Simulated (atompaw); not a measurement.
**Tc: variants of one PAW (atompaw) potential**

Aim: generate and test one potential in full, then change one design choice at a time and see what happens to hardness, ghosts and scattering.

The numbers are computed with atompaw 4.2.0.5 (LDA (PW92), scalar-relativistic, spin-unpolarised reference atom).

2 further runs of the same task are left out: 2 set aside as unsound or not needed.

### 1 The atom and the settings

Typed settings, in words:

- element: technetium (Tc, Z = 43)
- type: PAW
- frozen core: [Kr]
- valence charge: 7
- reference configuration: 4d5 5s1 5p1
- partial waves: 5s (bound): rc 3.00 bohr; 5s channel at -0.1 Ry: rc 2.10 bohr; 5p (bound): rc 3.00 bohr; 5p channel at 1.4 Ry: rc 3.00 bohr; 4d (bound): rc 3.00 bohr; 4d channel at 2.75 Ry: rc 1.95 bohr
- local potential: troulliermartins scheme with l = 3 at 0 Ry, radius 2.45 bohr
- core correction: smooth core density matched at 2.80 bohr
- augmentation charge: besselshape compensation charge, radius 2.40 bohr; PAW radius 3.00 bohr; waves and projectors: custom rrkj vanderbiltortho

The outer shells as boxes (Hund's rule for the drawing; the calculation is spin-unpolarised):

```
[Kr] core
4d [↑ ][↑ ][↑ ][↑ ][↑ ]
5s [↑ ]
5p [↑ ][  ][  ]
```

An earlier all-electron run gives the scale for the radii.

All-electron outer shells of the reference configuration (LDA (PW92), scalar-relativistic, ld1.x):

```csv
shell,level (eV),outermost node (bohr),outermost maximum (bohr)
4s,-74.85,0.50,0.95
4p,-46.86,0.51,1.03
4d,-8.17,0.50,1.27
5s,-6.19,1.28,2.69
5p,-2.24,1.45,3.54
```

### 2 Generation of the first potential

The input, Tc.input:

```
Tc 43
LDA-PW scalarrelativistic loggrid 1500 logderivrange -3 5 201
5 5 4 0 0 0
5 0 1
5 1 1
4 2 5
0 0 0
c
c
c
c
v
c
c
c
v
c
v
2
3.00 2.40 2.45 2.80
y
-0.1
n
y
1.4
n
y
2.75
n
custom rrkj vanderbiltortho besselshape
3 0 troulliermartins
3.00
2.10
3.00
3.00
3.00
1.95
PWSCFOUT
UPFDX 0.0125d0 UPFXMIN -7.d0 UPFZMESH 43.d0
END
```

Run with:

```
$ atompaw < Tc.input > Tc.log
```

Output in the file Tc (summary file):

```text
 Completed calculations for Tc (AE)

 Exchange-correlation type: LDA, Perdew-Wang correlation

 Radial integration grid is logarithmic 
 r0 =   2.0011262E-04 h =   8.6048428E-03   n =      1500 rmax =   8.0000000E+01

 Scalar relativistic calculation

 AEatom converged in  30 iterations
   nz     =  43.00
   delta  =       6.160388924015E-15

 All Electron Orbital energies:         
  n  l      occupancy      energy
  1  0      2.0000000E+00 -1.5318499E+03
  2  0      2.0000000E+00 -2.1869505E+02
  3  0      2.0000000E+00 -3.8138664E+01
  4  0      2.0000000E+00 -5.5012832E+00
  5  0      1.0000000E+00 -4.5490882E-01
  2  1      6.0000000E+00 -1.9588386E+02
  3  1      6.0000000E+00 -3.0651074E+01
  4  1      6.0000000E+00 -3.4440385E+00
  5  1      1.0000000E+00 -1.6483572E-01
  3  2      1.0000000E+01 -1.8493493E+01
  4  2      5.0000000E+00 -6.0084656E-01

 Total energy
   Total                    :    -8562.23528738752611

 ---
 Completed calculations for Tc (SC)

 Exchange-correlation type: LDA, Perdew-Wang correlation

 Radial integration grid is logarithmic 
 r0 =   2.0011262E-04 h =   8.6048428E-03   n =      1500 rmax =   8.0000000E+01

 Scalar relativistic calculation

 SCatom converged in   4 iterations
   nz     =  43.00
   delta  =       8.969080627526E-16

 Valence Electron Orbital energies:         
  n  l      occupancy      energy
   5  0      1.0000000E+00 -4.5490882E-01
   5  1      1.0000000E+00 -1.6483572E-01
   4  2      5.0000000E+00 -6.0084656E-01

 Total energy
   Total                    :    -8562.23528739435278
   Valence                  :     -262.56986071447579

 PAW parameters: 
       lmax =            2
         rc =    3.0147522391435491     
        irc =         1119
   rc_shape =    2.4103575435228506     
    rc_vloc =    2.4522015109550135     
    rc_core =    2.8141891613399541     
   Vloc: Norm-conserving Troullier-Martins with l= 3;e=   0.0000E+00
   Projector type: RRKJ pseudization + Vanderbilt ortho.
   Bessel compensation charge shape zeroed at   2.4104E+00

 Number of basis functions     6
 No.   n  nodes  l      Energy         Cp coeff         Occ
  1    5    4    0   -0.4549088E+00  0.1754706E+01  0.1000000E+01
  2  999    5    0   -0.1000000E+00  0.2775852E+01  0.0000000E+00
  3    5    3    1   -0.1648357E+00  0.9423038E+02  0.1000000E+01
  4  999    4    1    0.1400000E+01  0.7458804E+00  0.0000000E+00
  5    4    1    2   -0.6008466E+00  0.4461968E+01  0.5000000E+01
  6  999    2    2    0.2750000E+01  0.2454454E+00  0.0000000E+00

 Eigenvalues of overlap operator (in the basis of projectors):
    1        3.10833381E-02
    2        5.45520128E-02
    3        1.48803709E-01
    4        7.44277919E+01
    5        9.51721680E+01
    6        7.43863155E+03

 Orbital leakage outside PAW augmentation regions
   orb  is_core?  %out_of_sphere
   1 0    T           0.00
   2 0    T           0.00
   3 0    T           0.00
   4 0    T           0.02
   5 0    F          50.93
   2 1    T           0.00
   3 1    T           0.00
   4 1    T           0.15
   5 1    F          79.10
   3 2    T           0.00
   4 2    F           6.76

 Summary of PAW energies
   Total valence energy     :   -262.56986788997631
   Smooth energy            :      7.74777379345006
   One center               :   -270.31764168342636
   Smooth kinetic           :      5.43363278867782
   Vloc energy              :     -1.95548899433525
   Smooth exch-corr         :     -2.25049602682120
   One-center xc            :   -245.28357227655604
```

Wall time 2.5 s (1 thread, shared host).

All-electron and pseudo partial waves u(r) = r·R(r), from the program's wave files:

```
r (bohr)    4d AE   4d PS
   0.115  -0.1904  0.0004
   0.231  -0.3853  0.0034
   0.346  -0.3135  0.0110
   0.462  -0.0912  0.0254
   0.577   0.1609  0.0475
   0.692   0.3851  0.0778
   0.808   0.5607  0.1164
   0.923   0.6823  0.1616
   1.038   0.7582  0.2119
   1.154   0.7976  0.2657
   1.269   0.8090  0.3193
   1.385   0.8006  0.3709
   1.500   0.7785  0.4172
   1.615   0.7475  0.4561
   1.731   0.7106  0.4863
   1.846   0.6711  0.5060
   1.962   0.6298  0.5153
   2.077   0.5890  0.5141
   2.192   0.5490  0.5038
   2.308   0.5099  0.4855
   2.423   0.4730  0.4614
   2.538   0.4380  0.4336
   2.654   0.4047  0.4036
   2.769   0.3738  0.3737
   2.885   0.3446  0.3446
   3.000   0.3177  0.3177
```

### 3 Does it scatter like the atom?

Taken from the files of the generation run. The phase is arctan(r·u′/u) with u = r·R, unwrapped, with energies in Ry. A pole is an energy at which the radial function vanishes at the test radius. The pseudo phase is shifted by a multiple of π to meet the all-electron one at the reference energy. Levels narrower than the energy grid can be missing from the poles. Where the grid stepped over a known ghost or core level, its pole and its step of π were put in at the level's energy. The last column is the largest difference on the grid between −1 and +1 Ry.

```tsv
channel	radius (bohr)	reference (Ry)	poles AE	poles PS	window around the reference with phases within 0.05 rad (Ry)	largest difference near zero (rad)
s	3.02	-0.45	0.97	-1.17, 0.99	-1.1 to 2.7	0.003
p	3.02	-0.16	1.95	1.96	below 4.5	0.002
d	3.02	-0.60	-0.41, 3.82	-0.46, 0.68, 4.08	-0.6 to -0.5	2.684
```

Phases (rad) along the scan:

```
E (Ry)    d AE    d PS    s AE    s PS
 -3.00   1.373   1.359   1.342   4.479
 -2.52   1.353   1.333   1.310   4.446
 -2.04   1.323   1.293   1.259   4.394
 -1.56   1.272   1.220   1.168   4.299
 -1.08   1.131   1.018   0.944   0.967
 -0.60  -1.139  -1.139   0.045   0.045
 -0.12  -1.740  -2.241  -1.132  -1.132
  0.36  -1.894  -4.465  -1.430  -1.430
  0.84  -2.118  -4.790  -1.548  -1.546
  1.32  -2.795  -5.077  -1.621  -1.615
  1.80  -4.004  -6.541  -1.681  -1.670
  2.28  -4.418  -7.535  -1.747  -1.723
  2.76  -4.569  -7.710  -1.842  -1.788
  3.24  -4.649  -7.785  -2.030  -1.889
  3.72  -4.703  -7.829  -2.625  -2.118
  4.20  -4.747  -7.861  -3.897  -3.056
  4.68  -4.789  -7.887  -4.352  -4.285
```

### 4 Plane-wave convergence, by spherical Bessel functions

This step uses the generator's waves and projectors in a separate script. Basis: spherical Bessel functions vanishing at 20 bohr, q² up to the cutoff; potential fixed at the reference.

All-electron valence levels (Ry): 5s -0.4549, 5p -0.1648, 4d -0.6008. The lowest levels of each channel (Ry) by cutoff; the last column sums, over occupied levels, occupation times the distance from the level at 400 Ry. A positive value at high cutoff is not a bound level.

```
cutoff (Ry)     s #1     s #2     p #1     d #1    f #1  Σ f·Δε (mRy)
          8  -0.4993  -0.4546  -0.1648  -0.5889  0.0916          60.3
         10  -0.8804  -0.4549  -0.1648  -0.5994  0.0916           7.2
         12  -0.8945  -0.4549  -0.1648  -0.6007  0.0916           1.0
         15  -0.9879  -0.4549  -0.1648  -0.6007  0.0916           0.9
         18  -1.1316  -0.4549  -0.1648  -0.6008  0.0916           0.2
         21  -1.1615  -0.4549  -0.1648  -0.6008  0.0916           0.1
        400  -1.1701  -0.4549  -0.1648  -0.6008  0.0916           0.0
```

The sum stays within 10 mRy from 10 Ry and within 1 mRy from 15 Ry. The sum leaves out empty levels, which can need more. Ghost test: ghost state, bound below the all-electron valence or empty levels of the same l: s at -15.9 eV.

### 5 Changed: functional PBE

Edit Tc.input of step 2 so:

```diff
@@ -1,3 +1,3 @@
 Tc 43
-LDA-PW scalarrelativistic loggrid 1500 logderivrange -3 5 201
+GGA-PBE scalarrelativistic loggrid 1500 logderivrange -3 5 201
 5 5 4 0 0 0
```

Run with:

```
$ atompaw < Tc.input > Tc.log
```

Output in the file Tc (summary file):

```text
 Completed calculations for Tc (AE)

 Exchange-correlation type: GGA, Perdew-Burke-Ernzerhof

 Radial integration grid is logarithmic 
 r0 =   2.0011262E-04 h =   8.6048428E-03   n =      1500 rmax =   8.0000000E+01

 Scalar relativistic calculation

 AEatom converged in  28 iterations
   nz     =  43.00
   delta  =       2.332634816970E-15

 All Electron Orbital energies:         
  n  l      occupancy      energy
  1  0      2.0000000E+00 -1.5339327E+03
  2  0      2.0000000E+00 -2.1893928E+02
  3  0      2.0000000E+00 -3.8225574E+01
  4  0      2.0000000E+00 -5.5014841E+00
  5  0      1.0000000E+00 -4.3820748E-01
  2  1      6.0000000E+00 -1.9595556E+02
  3  1      6.0000000E+00 -3.0680538E+01
  4  1      6.0000000E+00 -3.4410892E+00
  5  1      1.0000000E+00 -1.5416602E-01
  3  2      1.0000000E+01 -1.8472320E+01
  4  2      5.0000000E+00 -5.9076780E-01

 Total energy
   Total                    :    -8570.90863256402190

 ---
 Completed calculations for Tc (SC)

 Exchange-correlation type: GGA, Perdew-Burke-Ernzerhof

 Radial integration grid is logarithmic 
 r0 =   2.0011262E-04 h =   8.6048428E-03   n =      1500 rmax =   8.0000000E+01

 Scalar relativistic calculation

 SCatom converged in   3 iterations
   nz     =  43.00
   delta  =       5.673096069593E-17

 Valence Electron Orbital energies:         
  n  l      occupancy      energy
   5  0      1.0000000E+00 -4.3820748E-01
   5  1      1.0000000E+00 -1.5416602E-01
   4  2      5.0000000E+00 -5.9076780E-01

 Total energy
   Total                    :    -8570.90863254941178
   Valence                  :     -271.34385532362592

 PAW parameters: 
       lmax =            2
         rc =    3.0147522391435491     
        irc =         1119
   rc_shape =    2.4103575435228506     
    rc_vloc =    2.4522015109550135     
    rc_core =    2.8141891613399541     
   Vloc: Norm-conserving Troullier-Martins with l= 3;e=   0.0000E+00
   Projector type: RRKJ pseudization + Vanderbilt ortho.
   Bessel compensation charge shape zeroed at   2.4104E+00

 Number of basis functions     6
 No.   n  nodes  l      Energy         Cp coeff         Occ
  1    5    4    0   -0.4382075E+00  0.1830973E+01  0.1000000E+01
  2  999    5    0   -0.1000000E+00  0.2950383E+01  0.0000000E+00
  3    5    3    1   -0.1541660E+00  0.1023092E+03  0.1000000E+01
  4  999    4    1    0.1400000E+01  0.8695160E+00  0.0000000E+00
  5    4    1    2   -0.5907678E+00  0.4069639E+01  0.5000000E+01
  6  999    2    2    0.2750000E+01  0.2495900E+00  0.0000000E+00

 Eigenvalues of overlap operator (in the basis of projectors):
    1        3.06415877E-02
    2        6.20099205E-02
    3        1.56520373E-01
    4        8.30309409E+01
    5        1.00067649E+02
    6        6.14054749E+03

 Orbital leakage outside PAW augmentation regions
   orb  is_core?  %out_of_sphere
   1 0    T           0.00
   2 0    T           0.00
   3 0    T           0.00
   4 0    T           0.02
   5 0    F          51.82
   2 1    T           0.00
   3 1    T           0.00
   4 1    T           0.14
   5 1    F          79.94
   3 2    T           0.00
   4 2    F           6.69

 Summary of PAW energies
   Total valence energy     :   -271.34386234028796
   Smooth energy            :      7.74306788507502
   One center               :   -279.08693022536295
   Smooth kinetic           :      5.34752981523111
   Vloc energy              :     -1.80475922131082
   Smooth exch-corr         :     -2.24474632610838
   One-center xc            :   -254.06261459337571
```

It took 2.4 s on 1 thread, shared host.

Compared with the first run, the loose cutoff stays at 10 Ry, a bound ghost remains (s) and the phase difference near zero goes from 2.68 to 2.65 rad.

### 6 Results

Cutoffs, loose and tight: the cutoffs (Ry, on a coarse ladder) from which the occupation-weighted sum of valence levels, in a spherical-Bessel basis at the reference potential, stays within 10 and 1 mRy of its value at 400 Ry; empty and scattering waves don't count. The number of plane waves in a given cell goes as the cutoff to the power 3/2; it is given for the loose cutoff, relative to the first potential. The phase difference is the largest within 1 Ry of zero, over the channels with partial waves. A dash means not determined. The table holds 5 more runs of the series, not printed above.

| change | outcome | cutoff, loose | cutoff, tight | plane waves, relative | bound ghosts | phase difference near zero (rad) | lowest overlap eigenvalue (Bessel basis) |
| --- | --- | --- | --- | --- | --- | --- | --- |
| first potential | generated | 10 Ry | 15 Ry | 1.00 | s | 2.684 | 0.011 |
| functional PBE | generated | 10 Ry | 15 Ry | 1.00 | s | 2.646 | 0.010 |
| waves 5s channel at -0.1 Ry: rc 1.74 bohr | failed: atompaw: The overlap operator has at least one negative eigenvalue! | – | – | – | – | – | – |
| waves 4d channel at -0.49 Ry: rc 1.95 bohr | failed: atompaw: The overlap operator has at least one negative eigenvalue! | – | – | – | – | – | – |
| local potential troulliermartins scheme with l = 3 at 0 Ry, radius 1.38 bohr | failed: atompaw: The overlap operator has at least one negative eigenvalue! | – | – | – | – | – | – |
| waves 5s (bound); 5s channel at -0.1 Ry; 5p (bound); 5p channel at 1.4 Ry; 4d (bound); 4d channel at 2.75 Ry; augmentation besselshape compensation charge, radius 2.40 bohr; PAW radius 3.00 bohr; waves and projectors: bloechl | failed: atompaw: The overlap operator has at least one negative eigenvalue! | – | – | – | – | – | – |
| augmentation besselshape compensation charge, radius 2.40 bohr; PAW radius 3.00 bohr; waves and projectors: custom polynom2 7 10 vanderbiltortho | failed: atompaw: The overlap operator has at least one negative eigenvalue! | – | – | – | – | – | – |

2 of the 2 potentials written have a bound ghost. 5 of the changes stop the generator.

The first potential by itself. It has a bound ghost (s), a state that the atom doesn't have, and that rules the file out. The potential is soft on the atom at that tolerance: the looser tolerance needs 10 Ry. The slowest occupied level is 4d: taken alone it needs 12 Ry to come within 1 mRy, against 6 Ry or less for 5s. Near zero energy the largest phase difference among the channels read is 2.68 rad, in the d channel.
